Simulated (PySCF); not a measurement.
# Ce(NO3)4: forces at shaken geometries

Aim: move all atoms of relaxed Ce(NO3)4 at random and read energies and forces. The species was built from a template and needn't be a known compound.

Program: PySCF 2.14.0. Level of theory: BP86, Ce lcecp-2-SVP with ECP46, O def2-SVP, N def2-SVP; scalar-relativistic core potentials, no spin–orbit coupling. These are calculated values, not measurements.

1 further run of the same task is left out (for a known fault of the program).

## (1) Starting geometry

17 atoms, charge 0, spin multiplicity 1.

Bond lengths: Ce1–O2 2.395 Å, Ce1–O3 2.395 Å, Ce1–N4 2.860 Å, Ce1–O6 2.395 Å, Ce1–O7 2.395 Å, Ce1–N8 2.860 Å, Ce1–O10 2.395 Å, Ce1–O11 2.395 Å, Ce1–N12 2.860 Å, Ce1–O14 2.395 Å, Ce1–O15 2.395 Å, Ce1–N16 2.860 Å, O2–N4 1.308 Å, O3–N4 1.308 Å, N4–O5 1.196 Å, O6–N8 1.308 Å, O7–N8 1.308 Å, N8–O9 1.196 Å and more. Angles: O2–Ce1–O3 54.0°, O2–Ce1–N4 27.0°, O2–Ce1–O6 76.3°, O2–Ce1–O7 111.2°, O2–Ce1–N8 94.2°, O2–Ce1–O10 82.3°, O2–Ce1–O11 106.2°, O2–Ce1–N12 94.4°, O2–Ce1–O14 111.2°, O2–Ce1–O15 163.4°, O2–Ce1–N16 137.8°, O3–Ce1–N4 27.0°, O3–Ce1–O6 111.2°, O3–Ce1–O7 163.4°, O3–Ce1–N8 137.8°, O3–Ce1–O10 106.2°, O3–Ce1–O11 82.3°, O3–Ce1–N12 94.4° and more.

As a file:

```mol
CeN4O12
  3D, bonds by distance, orders not assigned

 17 24  0  0  0  0  0  0  0  0999 V2000
    0.0000   -0.0000   -0.0000 Ce  0  0
    1.4386    0.3447    1.8832 O   0  0
    1.4386    1.8832    0.3447 O   0  0
    1.9402    1.4861    1.4861 N   0  0
    2.7645    2.0992    2.0992 O   0  0
   -1.4386   -0.3447    1.8832 O   0  0
   -1.4386   -1.8832    0.3447 O   0  0
   -1.9402   -1.4861    1.4861 N   0  0
   -2.7645   -2.0992    2.0992 O   0  0
    1.4386   -1.8832   -0.3447 O   0  0
    1.4386   -0.3447   -1.8832 O   0  0
    1.9402   -1.4861   -1.4861 N   0  0
    2.7645   -2.0992   -2.0992 O   0  0
   -1.4386    1.8832   -0.3447 O   0  0
   -1.4386    0.3447   -1.8832 O   0  0
   -1.9402    1.4861   -1.4861 N   0  0
   -2.7645    2.0992   -2.0992 O   0  0
  1  2  8  0
  1  3  8  0
  1  4  8  0
  1  6  8  0
  1  7  8  0
  1  8  8  0
  1 10  8  0
  1 11  8  0
  1 12  8  0
  1 14  8  0
  1 15  8  0
  1 16  8  0
  2  4  8  0
  3  4  8  0
  4  5  8  0
  6  8  8  0
  7  8  8  0
  8  9  8  0
 10 12  8  0
 11 12  8  0
 12 13  8  0
 14 16  8  0
 15 16  8  0
 16 17  8  0
M  END
```

Formal oxidation states: Ce +4. The 4f shell is empty and lies in the core potential. An earlier session relaxed this geometry at BP86, Ce lcecp-2-SVP with ECP46, O def2-SVP, N def2-SVP (singlet, point group D2d). Its vibrations showed it to be a saddle point, relaxed within its symmetry.

Its energy there is -1159.360913 Eh.

## (2) Atoms moved at random, σ = 0.06 Å

The input, run.py (the lines that set the calculation):

```python
mol = gto.M(atom='''
Ce     0.03686    -0.00954    -0.07449
O      1.43203     0.32838     2.07513
O      1.42693     1.78620     0.34028
N      1.97251     1.49890     1.45037
O      2.77068     2.10479     2.08985
O     -1.44848    -0.24107     1.92161
O     -1.50279    -1.85511     0.36266
N     -1.97736    -1.49528     1.43326
O     -2.83646    -2.03377     2.02988
O      1.48870    -1.88765    -0.28177
O      1.51149    -0.31845    -1.84648
N      2.04298    -1.55238    -1.52860
O      2.81813    -2.08655    -2.10120
O     -1.48780     1.82340    -0.37525
O     -1.56450     0.28869    -1.91376
N     -1.89999     1.48279    -1.48592
O     -2.78293     2.16665    -2.09558''',
    basis={'Ce': 'lcecp-2-SVP', 'O': 'def2-SVP', 'N': 'def2-SVP'},
    ecp={'Ce': 'lcecp-2-SVP'},
    charge=0, spin=0)
mf = dft.RKS(mol, xc='B88,P86')
mf.grids.atom_grid = (50, 194)  # f atoms: unpruned, at least (60, 302)
mf = mf.density_fit()  # fitting sets: Ce AutoAux, O def2-universal-JKFIT, N def2-universal-JKFIT
mf.conv_tol = 1e-08; mf.max_cycle = 55
mf.kernel(dm0)  # dm0: the density of the relaxed state
```

Command:

```sh
OMP_NUM_THREADS=4 python run.py
```

The log of the run:

```text
init E= -1159.20884138597
cycle= 1 E= -1159.11203909408  delta_E= 0.0968  |g|= 0.901  |ddm|= 1.32
cycle= 2 E= -1154.7032688716  delta_E= 4.41  |g|= 3.86  |ddm|= 3.87
cycle= 3 E= -1158.9439150036  delta_E= -4.24  |g|= 1.27  |ddm|= 3.62
cycle= 4 E= -1159.27266818363  delta_E= -0.329  |g|= 0.265  |ddm|= 1.06
cycle= 5 E= -1159.26643504296  delta_E= 0.00623  |g|= 0.329  |ddm|= 0.489
cycle= 6 E= -1159.28727205179  delta_E= -0.0208  |g|= 0.082  |ddm|= 0.281
cycle= 7 E= -1159.28829963212  delta_E= -0.00103  |g|= 0.0423  |ddm|= 0.0933
cycle= 8 E= -1159.28861307503  delta_E= -0.000313  |g|= 0.0165  |ddm|= 0.0416
cycle= 9 E= -1159.28865947298  delta_E= -4.64e-05  |g|= 0.00602  |ddm|= 0.0167
cycle= 10 E= -1159.28866424903  delta_E= -4.78e-06  |g|= 0.00389  |ddm|= 0.00728
cycle= 11 E= -1159.28866726149  delta_E= -3.01e-06  |g|= 0.000885  |ddm|= 0.00333
cycle= 12 E= -1159.28866735401  delta_E= -9.25e-08  |g|= 0.000537  |ddm|= 0.00099
cycle= 13 E= -1159.28866739015  delta_E= -3.61e-08  |g|= 0.00037  |ddm|= 0.00062
cycle= 14 E= -1159.28866741819  delta_E= -2.8e-08  |g|= 5.02e-05  |ddm|= 0.000305
cycle= 15 E= -1159.28866741845  delta_E= -2.65e-10  |g|= 3.74e-05  |ddm|= 6.63e-05
Extra cycle  E= -1159.28866741457  delta_E= 3.88e-09  |g|= 0.000142  |ddm|= 0.000139
converged SCF energy = -1159.28866741457
```

Run time: 33 s. Hardware: 4 threads of AMD EPYC 7R43 (Zen 3), shared host.

Read off: E = -1159.288667 Eh (+1.966 eV from the relaxed state), frontier levels not given, since the 4f levels lie in the core, Mulliken charge on Ce1 +1.46 e, largest force component 7.652 eV/Å. The large-core potential holds the 4f shell empty.

| atom | Fx | Fy | Fz (eV/Å) |
| --- | --- | --- | --- |
| Ce1 | -0.595 | -0.710 | 1.802 |
| O2 | 0.219 | 1.945 | -3.079 |
| O3 | 0.282 | 0.842 | -0.986 |
| N4 | -1.148 | -3.378 | 4.199 |
| O5 | 0.583 | 1.060 | -0.957 |
| O6 | -0.028 | -2.284 | -1.961 |
| O7 | 1.626 | -0.895 | -2.803 |
| N8 | 0.086 | 4.067 | 2.973 |
| O9 | -1.111 | -1.001 | 0.887 |
| O10 | 0.951 | -0.278 | -2.037 |
| O11 | 0.734 | -1.388 | -0.532 |
| N12 | -7.652 | 6.271 | 6.812 |
| O13 | 5.853 | -4.565 | -4.414 |
| O14 | 1.877 | 0.751 | 2.343 |
| O15 | 1.022 | 0.342 | 0.528 |
| N16 | -5.420 | 0.973 | -3.933 |
| O17 | 2.723 | -1.754 | 1.159 |

## (3) Atoms moved at random, σ = 0.06 Å

The input, run.py (the lines that set the calculation):

```python
mol = gto.M(atom='''
Ce     0.05803     0.07638    -0.05104
O      1.44668     0.32701     1.90292
O      1.42310     1.79908     0.35055
N      1.92080     1.49072     1.44858
O      2.73124     2.16645     2.11166
O     -1.48948    -0.30075     1.87223
O     -1.43960    -1.91697     0.31921
N     -1.95312    -1.62642     1.58071
O     -2.83839    -2.09239     2.15377
O      1.46547    -1.78224    -0.39043
O      1.45708    -0.35324    -1.81614
N      2.03870    -1.44708    -1.49970
O      2.72012    -2.17724    -2.15547
O     -1.44115     1.92540    -0.37402
O     -1.52888     0.37435    -1.83960
N     -1.89207     1.42226    -1.49915
O     -2.67853     2.11470    -2.11408''',
    basis={'Ce': 'lcecp-2-SVP', 'O': 'def2-SVP', 'N': 'def2-SVP'},
    ecp={'Ce': 'lcecp-2-SVP'},
    charge=0, spin=0)
mf = dft.RKS(mol, xc='B88,P86')
mf.grids.atom_grid = (50, 194)  # f atoms: unpruned, at least (60, 302)
mf = mf.density_fit()  # fitting sets: Ce AutoAux, O def2-universal-JKFIT, N def2-universal-JKFIT
mf.conv_tol = 1e-08; mf.max_cycle = 55
mf.kernel(dm0)  # dm0: the density of the relaxed state
```

Command:

```sh
OMP_NUM_THREADS=4 python run.py
```

The log of the run:

```text
init E= -1159.23640576793
cycle= 1 E= -1159.16604183262  delta_E= 0.0704  |g|= 0.742  |ddm|=  1.3
cycle= 2 E= -1157.23375990647  delta_E= 1.93  |g|= 3.01  |ddm|= 2.96
cycle= 3 E= -1159.12498584948  delta_E= -1.89  |g|= 0.858  |ddm|= 2.62
cycle= 4 E= -1159.25503496468  delta_E= -0.13  |g|= 0.334  |ddm|= 0.849
cycle= 5 E= -1159.26613377664  delta_E= -0.0111  |g|= 0.245  |ddm|= 0.429
cycle= 6 E= -1159.27771378064  delta_E= -0.0116  |g|= 0.0558  |ddm|= 0.21
cycle= 7 E= -1159.27833265703  delta_E= -0.000619  |g|= 0.0249  |ddm|= 0.0641
cycle= 8 E= -1159.27842904617  delta_E= -9.64e-05  |g|= 0.013  |ddm|= 0.0252
cycle= 9 E= -1159.27845854387  delta_E= -2.95e-05  |g|= 0.00478  |ddm|= 0.0124
cycle= 10 E= -1159.27846139589  delta_E= -2.85e-06  |g|= 0.00291  |ddm|= 0.00556
cycle= 11 E= -1159.27846313624  delta_E= -1.74e-06  |g|= 0.000716  |ddm|= 0.00273
cycle= 12 E= -1159.27846313088  delta_E= 5.36e-09  |g|= 0.000282  |ddm|= 0.000776
cycle= 13 E= -1159.27846314224  delta_E= -1.14e-08  |g|= 0.000162  |ddm|= 0.00032
cycle= 14 E= -1159.27846314608  delta_E= -3.84e-09  |g|= 9.83e-05  |ddm|= 0.000183
Extra cycle  E= -1159.27846322407  delta_E= -7.8e-08  |g|= 0.000363  |ddm|= 0.000345
converged SCF energy = -1159.27846322407
```

Run time: 32 s. Hardware: 4 threads of AMD EPYC 7R43 (Zen 3), shared host.

Read off: E = -1159.278463 Eh (+2.244 eV from the relaxed state), frontier levels not given, since the 4f levels lie in the core, Mulliken charge on Ce1 +1.47 e, largest force component 9.226 eV/Å. The large-core potential holds the 4f shell empty.

| atom | Fx | Fy | Fz (eV/Å) |
| --- | --- | --- | --- |
| Ce1 | -2.420 | -1.744 | 1.851 |
| O2 | 0.410 | 0.833 | -0.448 |
| O3 | 0.072 | 2.253 | -2.383 |
| N4 | 2.427 | -0.438 | 5.100 |
| O5 | -1.911 | -1.394 | -1.991 |
| O6 | 0.088 | -2.389 | -0.256 |
| O7 | -0.633 | -0.549 | 2.406 |
| N8 | 3.163 | 5.835 | -4.423 |
| O9 | -1.391 | -2.175 | 1.246 |
| O10 | 1.016 | -2.154 | 2.071 |
| O11 | 1.048 | 2.734 | -3.261 |
| N12 | -2.390 | -1.678 | 0.833 |
| O13 | 0.628 | 0.912 | -0.124 |
| O14 | 1.466 | -0.881 | 0.922 |
| O15 | 3.242 | -8.284 | -2.351 |
| N16 | -4.465 | 9.226 | 1.394 |
| O17 | -0.350 | -0.108 | -0.587 |

## (4) Atoms moved at random, σ = 0.03 Å

The input, run.py (the lines that set the calculation):

```python
mol = gto.M(atom='''
Ce    -0.02715     0.01525     0.01353
O      1.49826     0.36085     1.89701
O      1.42572     1.83943     0.34711
N      1.93912     1.46053     1.47867
O      2.76738     2.09885     2.09877
O     -1.42937    -0.34837     1.92207
O     -1.40788    -1.91819     0.34944
N     -1.93117    -1.45771     1.50670
O     -2.81139    -2.07470     2.12092
O      1.42656    -1.89673    -0.32955
O      1.42696    -0.32351    -1.83368
N      1.88161    -1.47510    -1.46496
O      2.76544    -2.10374    -2.15912
O     -1.38217     1.85903    -0.35240
O     -1.40319     0.36977    -1.89927
N     -1.99208     1.47772    -1.52356
O     -2.74664     2.11663    -2.17168''',
    basis={'Ce': 'lcecp-2-SVP', 'O': 'def2-SVP', 'N': 'def2-SVP'},
    ecp={'Ce': 'lcecp-2-SVP'},
    charge=0, spin=0)
mf = dft.RKS(mol, xc='B88,P86')
mf.grids.atom_grid = (50, 194)  # f atoms: unpruned, at least (60, 302)
mf = mf.density_fit()  # fitting sets: Ce AutoAux, O def2-universal-JKFIT, N def2-universal-JKFIT
mf.conv_tol = 1e-08; mf.max_cycle = 55
mf.kernel(dm0)  # dm0: the density of the relaxed state
```

Command:

```sh
OMP_NUM_THREADS=4 python run.py
```

The log of the run:

```text
init E= -1159.18519010241
cycle= 1 E= -1159.27810681119  delta_E= -0.0929  |g|= 0.525  |ddm|= 0.753
cycle= 2 E= -1156.27777925714  delta_E=    3  |g|=  2.8  |ddm|= 2.99
cycle= 3 E= -1159.20169055244  delta_E= -2.92  |g|= 0.803  |ddm|= 2.86
cycle= 4 E= -1159.32967367741  delta_E= -0.128  |g|= 0.175  |ddm|= 0.603
cycle= 5 E= -1159.32464460853  delta_E= 0.00503  |g|= 0.25  |ddm|= 0.329
cycle= 6 E= -1159.33700093996  delta_E= -0.0124  |g|= 0.0667  |ddm|= 0.208
cycle= 7 E= -1159.33767323117  delta_E= -0.000672  |g|= 0.0304  |ddm|= 0.0687
cycle= 8 E= -1159.33777953164  delta_E= -0.000106  |g|= 0.0202  |ddm|= 0.0362
cycle= 9 E= -1159.3378603822  delta_E= -8.09e-05  |g|= 0.00449  |ddm|= 0.0178
cycle= 10 E= -1159.33786333376  delta_E= -2.95e-06  |g|= 0.00223  |ddm|= 0.00438
cycle= 11 E= -1159.33786443934  delta_E= -1.11e-06  |g|= 0.00107  |ddm|= 0.00224
cycle= 12 E= -1159.3378646321  delta_E= -1.93e-07  |g|= 0.000549  |ddm|= 0.00104
cycle= 13 E= -1159.33786468215  delta_E= -5e-08  |g|= 0.000268  |ddm|= 0.000575
cycle= 14 E= -1159.33786469588  delta_E= -1.37e-08  |g|= 8.59e-05  |ddm|= 0.000269
cycle= 15 E= -1159.33786469534  delta_E= 5.43e-10  |g|= 0.000104  |ddm|= 0.000138
cycle= 16 E= -1159.33786469747  delta_E= -2.14e-09  |g|= 1.76e-05  |ddm|= 8.34e-05
Extra cycle  E= -1159.33786469675  delta_E= 7.21e-10  |g|= 6.19e-05  |ddm|= 6.28e-05
converged SCF energy = -1159.33786469675
```

It took 35 s on 4 threads of AMD EPYC 7R43 (Zen 3), shared host.

Read off: E = -1159.337865 Eh (+0.627 eV from the relaxed state), frontier levels not given, since the 4f levels lie in the core, Mulliken charge on Ce1 +1.48 e, largest force component 3.685 eV/Å. The large-core potential holds the 4f shell empty.

| atom | Fx | Fy | Fz (eV/Å) |
| --- | --- | --- | --- |
| Ce1 | 0.232 | -0.058 | 0.023 |
| O2 | -1.056 | -1.947 | 0.351 |
| O3 | -0.134 | 0.440 | -0.533 |
| N4 | 1.729 | 1.683 | 0.971 |
| O5 | -0.541 | -0.082 | -0.771 |
| O6 | 0.142 | 0.137 | -0.199 |
| O7 | -0.426 | 0.974 | 1.286 |
| N8 | -1.797 | -2.373 | 0.545 |
| O9 | 1.879 | 1.313 | -1.406 |
| O10 | -0.021 | 0.014 | -0.339 |
| O11 | -0.261 | 0.115 | -0.116 |
| N12 | 3.685 | -2.284 | -2.269 |
| O13 | -3.261 | 2.045 | 2.532 |
| O14 | -1.615 | 0.553 | -0.693 |
| O15 | -1.018 | -0.247 | -0.617 |
| N16 | 3.004 | -0.410 | 0.896 |
| O17 | -0.541 | 0.126 | 0.341 |

## (5) Results

| σ (Å) | energy rise (eV) | harmonic estimate −½ F·u (eV) | largest force component (eV/Å) |
| --- | --- | --- | --- |
| 0.06 | 1.966 | 1.935 | 7.65 |
| 0.06 | 2.244 | 2.312 | 9.23 |
| 0.03 | 0.627 | 0.592 | 3.69 |

Every displacement raises the energy. For a harmonic well the rise equals −½ F·u; the two differ by at most 6 % here (a move with σ = 0.03 Å), from anharmonicity, the grid and the small forces left at the relaxed point. The bases are small and lack diffuse functions. Spin–orbit coupling is left out.
